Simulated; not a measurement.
**CrWN2: properties of a relaxed candidate**

This session takes a relaxed cell of CrWN2 and sets out to compute bands, density of states and charges, tighten the relaxation and test it by its phonons.

Computed with an electronic-structure code (DFT PBE, scalar-relativistic, plane waves, PAW, unless a step's input says otherwise).

## Step 1: The structure to begin with

Symmetry: P2_1/m, No. 11, monoclinic system. The conventional cell has a = 4.882 Å, b = 2.795 Å, c = 5.430 Å, α = 90.00°, β = 90.22°, γ = 90.00°. Cr (site symmetry m) has 6 N at 1.98 to 2.16 Å in its first shell of neighbours. W (site symmetry m) is surrounded by 6 N at 2.16 to 2.19 Å. Around N (site symmetry m) lie 3 Cr at 1.98 to 2.04 Å and 3 W at 2.16 to 2.18 Å. N (site symmetry m) is surrounded by 3 Cr at 2.07 to 2.16 Å and 3 W at 2.17 to 2.19 Å.

As a file:

```cif
data_structure
_symmetry_space_group_name_H-M 'P2_1/m'
_symmetry_Int_Tables_number 11
_cell_length_a 4.8820
_cell_length_b 2.7952
_cell_length_c 5.4300
_cell_angle_alpha 90.000
_cell_angle_beta 90.222
_cell_angle_gamma 90.000
_cell_volume 74.10
loop_
_atom_site_label
_atom_site_type_symbol
_atom_site_symmetry_multiplicity
_atom_site_Wyckoff_symbol
_atom_site_fract_x
_atom_site_fract_y
_atom_site_fract_z
_atom_site_occupancy
Cr1 Cr 2 e 0.77770 0.75000 0.49793 1
W1 W 2 e 0.74156 0.75000 0.99858 1
N1 N 2 e 0.08267 0.75000 0.25966 1
N2 N 2 e 0.58495 0.25000 0.27437 1
```

The cell was relaxed beforehand at this level, from a generated guess; it is a trial structure. At a tolerance of 0.05 Å it has space group P2_1/m (No. 11); it has 9.26 Å³/atom, an uncorrected energy of -0.33 eV/atom over the elements.

## Step 2: Bands, states and charges

File input.yaml:

```yaml
crystal:
  lattice:
    - [4.8820033193, 0.0, -0.0030002355]
    - [0.0, 2.7951808466, 0.0]
    - [-0.0176710946, 0.0, 5.4299839797]
  atoms:
    - { symbol: Cr, position: [0.7777007874, 0.75, 0.4979343665] }
    - { symbol: Cr, position: [0.2222992126, 0.25, 0.5020656335] }
    - { symbol: W, position: [0.741558413, 0.75, 0.9985782919] }
    - { symbol: W, position: [0.258441587, 0.25, 0.0014217081] }
    - { symbol: "N", position: [0.0826700381, 0.75, 0.2596559571] }
    - { symbol: "N", position: [0.5849466383, 0.25, 0.2743660743] }
    - { symbol: "N", position: [0.9173299619, 0.25, 0.7403440429] }
    - { symbol: "N", position: [0.4150533617, 0.75, 0.7256339257] }
basis:
  ecutwfc: 420
kpoints:
  mp_grid: { grid: [8, 14, 8] }
  band_path:
    path:
      - [0.0, 0.0, 0.0]
      - [0.0, 0.5, 0.0]
      - [0.0, 0.5, 0.5]
      - [0.0, 0.0, 0.5]
      - [0.0, 0.0, 0.0]
      - [-0.5, 0.0, 0.5]
      - [-0.5, 0.5, 0.5]
      - [0.0, 0.5, 0.0]
      - [-0.5, 0.5, 0.0]
      - [-0.5, 0.0, 0.0]
      - [0.0, 0.0, 0.0]
    npoints: 14
hamiltonian:
  xc: pbe
scf:
  occupations: { method: gaussian, width: 0.1 }
  n_extra_bands: 20
output:
  forces: true
  stress: true
  eigenvalues: true
  populations: true
  dos: { projected: true, de: 0.02, nscf_kmesh: { grid: [10, 17, 10] } }
  bader: true
```

Launch:

```bash
$ dft run input.yaml --threads 4 --pin off --max-ram 8192MiB --backend cpu --events-out ev --progress --plain --runs-dir out
```

What it wrote:

```text
Warning: RAYON_NUM_THREADS=4 ignored (pool sized by the plan → 4); use --threads N
scf.n_extra_bands = 20 over 38 filled bands (N_el = 76.0): the run solves 58 bands
Engine: dft, aarch64-unknown-linux-gnu
Pseudopotentials: kind: paw
Pseudopotential: Cr, paw, valence charge 14, recommended cutoff 420 eV (normal), Cr.paw
Pseudopotential: W, paw, valence charge 14, recommended cutoff 420 eV (normal), W.paw
Pseudopotential: N, paw, valence charge 5, recommended cutoff 420 eV (normal), N.paw
Functional definition: PBE
  parameter kappa = 0.804
  parameter beta = 0.06672455060314922
  exchange = pbe_x(kappa = kappa, mu = beta*pi^2/3)
  correlation = pbe_c(beta = beta)
Crystal: 8 atoms, lattice volume = 74.098 Å³
Basis set: ecut = 420 eV, 1451 PW (Γ), exchange–correlation on 72×40×80 points (8 copies of the dense FFT grid, shifted against one another)
Bands: 58, of which v1, the nominal top of the filled ones, is band 38 counted from 1 (37 counted from 0)
Symmetry: 4 space group operations
Space group: P21/m (ITA 11), of the structure as read, at distance tolerance 4.2e-5 Å
k-points: 272 of 896
Non-local potential: Cr, projectors of the file, l = 0: 3, l = 1: 2, l = 2: 3, l = 3: 1
Non-local potential: W, projectors of the file, l = 0: 3, l = 1: 2, l = 2: 2, l = 3: 1
Non-local potential: N, projectors of the file, l = 0: 2, l = 1: 2, l = 2: 1
PAW form: soft (Blöchl's): semilocal exchange-correlation on the pseudo side does not see the compensation charge
PAW one-centre angular grid: Cr, 590 points (default); XC on 64 Gauss nodes
PAW one-centre angular grid: W, 590 points (default); XC on 64 Gauss nodes
PAW one-centre angular grid: N, 110 points (default); XC on 64 Gauss nodes
Initial density: superposition of atomic densities (neutral atoms: chi_scale 0, normalization atom), corrected by the library's trained network
Initial wavefunctions: pseudopotential atomic-orbital guess
Functional: x = pbe(κ = 0.804, μ = 0.2195149727645171), c = pbe(β = 0.06672455060314922)
SCF iter   1: F=—  HF=-29063.882613 eV  |F-HF|=—  |Δ(HF+E_count)|=         —  Δρ=1.48e-2  dr2=2.49e-1  ethr=1.77e-3  ⟨swp⟩=5.2  Hψ=64463  notcnv=0  defer=659
preconditioner: auto → Kerker (q_TF=auto, 2.740 Å⁻¹)  [metal: Δε(μ)=0.010 eV  Ē_g=11.576 eV  σ=0.100 eV  W_gap=0.05  n_scr=26 (ndim 8)  ℏωp=28.6 eV  f_vac=0.000  D(μ)=3.92/eV (n_scr^D=38)]
SCF iter   2: F=—  HF=-29063.870345 eV  |F-HF|=—  |Δ(HF+E_count)|=   1.23e-2  Δρ=7.47e-3  dr2=7.50e-2  ethr=3.28e-4  ⟨swp⟩=1.9  Hψ=18936  notcnv=0  defer=1067
SCF iter   3: F=—  HF=-29063.865462 eV  |F-HF|=—  |Δ(HF+E_count)|=   4.88e-3  Δρ=9.94e-4  dr2=1.79e-3  ethr=9.86e-5  ⟨swp⟩=1.1  Hψ=12542  notcnv=0  defer=1067
SCF iter   4: F=—  HF=-29063.865265 eV  |F-HF|=—  |Δ(HF+E_count)|=   1.97e-4  Δρ=3.09e-4  dr2=1.11e-4  ethr=2.36e-6  ⟨swp⟩=2.3  Hψ=16217  notcnv=0  defer=1067
SCF iter   5: F=—  HF=-29063.865244 eV  |F-HF|=—  |Δ(HF+E_count)|=   2.12e-5  Δρ=9.74e-5  dr2=9.03e-6  ethr=1.46e-7  ⟨swp⟩=2.3  Hψ=17592  notcnv=0  defer=1067
SCF iter   6: F=—  HF=-29063.865340 eV  |F-HF|=—  |Δ(HF+E_count)|=   9.60e-5  Δρ=4.41e-5  dr2=2.61e-6  ethr=1.19e-8  ⟨swp⟩=2.0  Hψ=22301  notcnv=0  defer=1068
SCF iter   7: F=—  HF=-29063.865340 eV  |F-HF|=—  |Δ(HF+E_count)|=   1.63e-7  Δρ=1.22e-5  dr2=1.32e-7  ethr=3.43e-9  ⟨swp⟩=1.9  Hψ=14334  notcnv=0  defer=1068
SCF iter   8: F=-29063.865340 eV  HF=-29063.865340 eV  |F-HF|=1.40e-8  |Δ(HF+E_count)|=   1.87e-8  Δρ=3.90e-6  dr2=2.05e-8  ethr=1.32e-10  ⟨swp⟩=10.3  Hψ=65776  notcnv=0
SCF 1 converged in 8 iterations: F = -29063.865340 eV  dr2 = 2.05e-8
NSCF: frozen V_eff on 141 k-points
NSCF: frozen V_eff on 468 k-points
SCF converged after 8 iterations
Free energy (F): -29063.865340 eV
Harris-Foulkes:  -29063.865340 eV  (|F-HF|=1.40e-8)
Internal energy: -29063.845169 eV  (E = F + TS)
E sigma→0 (E₀):  -29063.855254 eV
Entropy (-TS):   -0.020171 eV (-2.521 meV/atom)
Fermi energy:    20.518631 eV
--- Per-component energies (eV) ---
  E_band       = -325.023089
  E_kinetic    = 2119.993890
  E_local      = -4190.157476  (includes V_loc(G=0)·N_el)
  E_nonlocal   = 338.870095
  E_hartree    = 1677.052411
  E_xc         = -1057.292435
  E_vxc        = -1144.897360  (∫ρ·V_xc dr)
  E_paw        = -20022.788791  (= ΣΔE_a)
  E_vpaw       = -802.933786  (= ΣTr[D̂ρ^β])
  E_aug_tail   = 0.000933  (compensation charges beyond the density's cutoff)
  E_ewald      = -7929.523795
  E_smearing   = -0.020171  (= −TS)
  E_closure    = 0.000000  (closes the sum)
  Σ components = -29063.865340   (vs F -29063.865340, Δ=0.00e0)
--- Forces (eV/Å), atoms counted from 1 ---
  atom   1  Cr    -0.00117005    -0.00000000    -0.00033483
  atom   2  Cr     0.00117005     0.00000000     0.00033483
  atom   3  W      0.00128314    -0.00000000     0.00566686
  atom   4  W     -0.00128314     0.00000000    -0.00566686
  atom   5  N      0.00119438    -0.00000000     0.00176855
  atom   6  N     -0.00142557    -0.00000000    -0.00097725
  atom   7  N     -0.00119438     0.00000000    -0.00176855
  atom   8  N      0.00142557     0.00000000     0.00097725
  max |Σ_I F_I| component: 8.67e-19 eV/Å
--- Stress (GPa, compression-positive) ---
       -0.014122      -0.000000      -0.002002
       -0.000000      -0.000509      -0.000000
       -0.002004      -0.000000       0.024609
  P = ⅓ Tr σ = 0.0033 GPa (0.033 kbar)
--- Band table (eV; the first three rows and the last of 272) ---
  k-point 0: bands = ["-54.4414", "-54.3480", "-51.9910", "-51.9278", "-23.5115", "-23.4822", "-23.4312", "-23.2581", "-23.1518", "-23.1066", "-19.2943", "-18.9529", "-18.7414", "-18.4246", "-18.1865", "-18.1696", "2.2178", "3.9316", "4.7847", "5.3919", "10.8256", "11.0749", "12.6379", "14.2586", "14.5568", "15.0388", "15.0661", "15.6911", "15.9620", "16.0155", "17.1424", "17.4651", "18.1255", "18.5333", "18.6219", "19.0016", "19.0304", "19.4333", "19.5796", "21.0548", "21.3111", "21.5033", "21.6275", "21.8907", "21.9253", "23.1366", "24.3496", "24.5272", "25.1092", "25.1175", "25.2224", "26.1794", "26.2606", "27.1860", "27.9221", "30.3214", "31.3000", "32.3321"]
  k-point 1: bands = ["-54.4414", "-54.3480", "-51.9910", "-51.9279", "-23.5095", "-23.4821", "-23.4296", "-23.2581", "-23.1518", "-23.1066", "-19.2944", "-18.9567", "-18.7442", "-18.4246", "-18.1865", "-18.1696", "2.2880", "3.9476", "4.6696", "5.3524", "10.9999", "11.1488", "12.6640", "14.1808", "14.6238", "15.1027", "15.1353", "15.4260", "15.7076", "16.1995", "17.2609", "17.3881", "17.9560", "18.0180", "18.3451", "19.4436", "19.4685", "19.4905", "19.6607", "21.2651", "21.3282", "21.3591", "21.5681", "21.9093", "21.9447", "23.1671", "24.3410", "24.4377", "25.0114", "25.0216", "25.3162", "26.1065", "26.1708", "27.1282", "27.9672", "29.9413", "31.7446", "32.1791"]
  k-point 2: bands = ["-54.4413", "-54.3479", "-51.9911", "-51.9280", "-23.5046", "-23.4820", "-23.4257", "-23.2580", "-23.1518", "-23.1066", "-19.2946", "-18.9656", "-18.7510", "-18.4248", "-18.1866", "-18.1697", "2.4908", "3.9410", "4.4251", "5.2452", "11.3458", "11.4695", "12.7230", "13.9867", "14.8203", "14.8634", "15.2862", "15.2864", "15.3446", "16.4878", "16.7948", "17.3307", "17.3570", "17.9041", "18.4168", "19.5632", "19.6646", "19.9855", "20.0043", "20.8599", "21.3043", "21.5126", "21.8128", "22.0222", "22.0802", "23.2550", "24.2133", "24.3081", "24.7209", "24.7653", "25.6291", "25.7058", "26.1154", "26.9978", "28.0629", "29.4293", "31.7474", "32.5326"]
  k-point 271: bands = ["-54.3464", "-54.3464", "-51.9379", "-51.9379", "-23.5042", "-23.5042", "-23.4276", "-23.4276", "-23.1905", "-23.1905", "-19.2999", "-19.2999", "-18.7574", "-18.7574", "-18.4414", "-18.4414", "4.2571", "4.2571", "5.1266", "5.1266", "11.7094", "11.7094", "12.8093", "12.8093", "13.6397", "13.6397", "14.9601", "14.9601", "15.3311", "15.3311", "15.8675", "15.8675", "16.9562", "16.9562", "18.4572", "18.4572", "21.1625", "21.1625", "21.3928", "21.3928", "22.7130", "22.7130", "23.4600", "23.4600", "23.9912", "23.9912", "24.1551", "24.1551", "25.0478", "25.0478", "25.9716", "25.9716", "26.8889", "26.8889", "29.1401", "29.1401", "32.8348", "32.8348"]
--- Löwdin populations: 8 sites ---
  site symbol       q [e]
     0     Cr     13.2993
     1     Cr     13.2993
     2      W     13.1953
     3      W     13.1953
     4      N      5.6574
     5      N      5.6970
     6      N      5.6574
     7      N      5.6970
  spilling = 0.003972 (of n_electrons = 76.000000)
--- Bader charges: 8 sites ---
  site symbol  charge [e]  shift [e]
     0     Cr      1.3614     0.0001
     1     Cr      1.3614     0.0001
     2      W      1.5237     0.0030
     3      W      1.5237     0.0030
     4      N     -1.4566     0.0010
     5      N     -1.4284     0.0019
     6      N     -1.4566     0.0010
     7      N     -1.4284     0.0019
  estimated error of the sums over rays = 6.5e-4 e
```

It took 1.9 min on 4 threads of Arm Neoverse N1, shared host; peak memory 1.4 GiB.

By site:

```
atom  Löwdin electrons  Bader charge (e)  Bader volume (Å³)
 Cr1             13.30             +1.36                7.8
 Cr2             13.30             +1.36                7.8
  W3             13.20             +1.52               11.1
  W4             13.20             +1.52               11.1
  N5              5.66             -1.46                8.8
  N6              5.70             -1.43                9.4
  N7              5.66             -1.46                8.8
  N8              5.70             -1.43                9.4
```

The Löwdin counts miss 0.30 of the 76 electrons, which the atomic orbitals do not span, so they are no charges.

From bands.tsv, the levels nearest the Fermi level at the path's corners, in eV from the Fermi level:

| point | band 35 | band 36 | band 37 | band 38 | band 39 | band 40 | band 41 | band 42 |
| --- | --- | --- | --- | --- | --- | --- | --- | --- |
| Γ | -1.90 | -1.52 | -1.49 | -1.08 | -0.94 | 0.54 | 0.79 | 0.98 |
| Z | -1.38 | -1.38 | -0.88 | -0.88 | 0.31 | 0.31 | 0.92 | 0.92 |
| D | -1.82 | -1.82 | -0.06 | -0.06 | 0.57 | 0.57 | 0.82 | 0.82 |
| B | -1.32 | -1.05 | -0.78 | -0.61 | -0.38 | -0.22 | 0.77 | 0.92 |
| Γ | -1.90 | -1.52 | -1.49 | -1.08 | -0.94 | 0.54 | 0.79 | 0.98 |
| A | -2.27 | -1.51 | -0.70 | -0.27 | 0.12 | 0.17 | 0.32 | 0.40 |
| E | -2.06 | -2.06 | 0.64 | 0.64 | 0.87 | 0.87 | 2.19 | 2.19 |
| Z | -1.38 | -1.38 | -0.88 | -0.88 | 0.31 | 0.31 | 0.92 | 0.92 |
| C2 | -2.23 | -2.23 | 0.49 | 0.49 | 0.70 | 0.70 | 1.10 | 1.10 |
| Y2 | -1.48 | -1.14 | -0.61 | -0.27 | 0.10 | 0.13 | 0.49 | 0.70 |
| Γ | -1.90 | -1.52 | -1.49 | -1.08 | -0.94 | 0.54 | 0.79 | 0.98 |

States per cell in windows of 1 eV, from dos.tsv and pdos.tsv (zero at the Fermi level):

```csv
from,to,total,Cr 3d,W 5d,N 2p
-8,-7,4.58,0.59,0.92,2.66
-7,-6,4.42,0.62,0.87,2.68
-6,-5,6.81,1.09,1.24,4.20
-5,-4,4.45,0.78,0.88,2.64
-4,-3,2.22,0.42,0.74,0.98
-3,-2,2.56,0.92,0.98,0.58
-2,-1,4.22,2.41,1.28,0.41
-1,0,3.87,2.24,1.02,0.50
0,1,6.96,4.66,1.23,0.82
1,2,4.91,2.42,1.28,0.85
2,3,4.95,1.84,1.56,0.96
3,4,3.73,0.45,2.27,0.73
4,5,3.94,0.31,2.00,1.19
5,6,3.33,0.21,1.50,1.11
```

Below -8 eV lie 43 or so more states.

## Step 3: Variant: symmetry.detect false, basis.precision f64, xc revpbe, eigensolver.kind davidson, ecutwfc left out

File input.yaml:

```yaml
crystal:
  lattice:
    - [4.8820033193, 0.0, -0.0030002355]
    - [0.0, 2.7951808466, 0.0]
    - [-0.0176710946, 0.0, 5.4299839797]
  atoms:
    - { symbol: Cr, position: [0.7777007874, 0.75, 0.4979343665] }
    - { symbol: Cr, position: [0.2222992126, 0.25, 0.5020656335] }
    - { symbol: W, position: [0.741558413, 0.75, 0.9985782919] }
    - { symbol: W, position: [0.258441587, 0.25, 0.0014217081] }
    - { symbol: "N", position: [0.0826700381, 0.75, 0.2596559571] }
    - { symbol: "N", position: [0.5849466383, 0.25, 0.2743660743] }
    - { symbol: "N", position: [0.9173299619, 0.25, 0.7403440429] }
    - { symbol: "N", position: [0.4150533617, 0.75, 0.7256339257] }
  symmetry: { detect: false }
basis:
  precision: f64
kpoints:
  mp_grid: { grid: [8, 14, 8] }
hamiltonian:
  xc: revpbe
scf:
  occupations: { method: gaussian, width: 0.1 }
  eigensolver: { kind: davidson }
output:
  forces: true
  eigenvalues: true
  stress: true
```

Launch:

```bash
$ dft run input.yaml --threads 4 --pin off --max-ram 8192MiB --backend cpu --events-out ev --progress --plain --runs-dir out
```

What it wrote, shortened:

```text
Warning: RAYON_NUM_THREADS=4 ignored (pool sized by the plan → 4); use --threads N
[...]
[... 4 set-up lines as earlier in the session ...]
Functional definition: revPBE
[...]
Crystal: 8 atoms, lattice volume = 74.098 Å³
[...]
  atom   5  N      0.00686035    -0.00000006    -0.01906681
  atom   6  N     -0.00898692     0.00000001    -0.00366037
  atom   7  N     -0.00686015     0.00000001     0.01906678
  atom   8  N      0.00898679    -0.00000002     0.00366029
[...]
--- Stress (GPa, compression-positive) ---
        3.735634      -0.000000      -0.007989
       -0.000000       3.752176       0.000000
       -0.007981       0.000000       4.309317
  P = ⅓ Tr σ = 3.9324 GPa (39.324 kbar)
--- Band table (eV; the first three rows and the last of 452) ---
[...]
```

It took 2.1 min on 4 threads of Arm Neoverse N1, shared host; peak memory 0.97 GiB.

```
    run     ending   energy change  pressure (GPa)  gap (eV)  force (eV/Å)  cycles     time
 step 2  converged               -             0.0      0.00          0.01       8  1.9 min
variant  converged  not comparable             3.9      0.00          0.02       8  2.1 min
```

After a change of functional the difference of the totals has no physical meaning; the pressure goes from 0.0 to 3.9 GPa. At this fixed cell a higher pressure means that this functional prefers a larger volume than the reference.

(Part 1 of 3 ends here.)
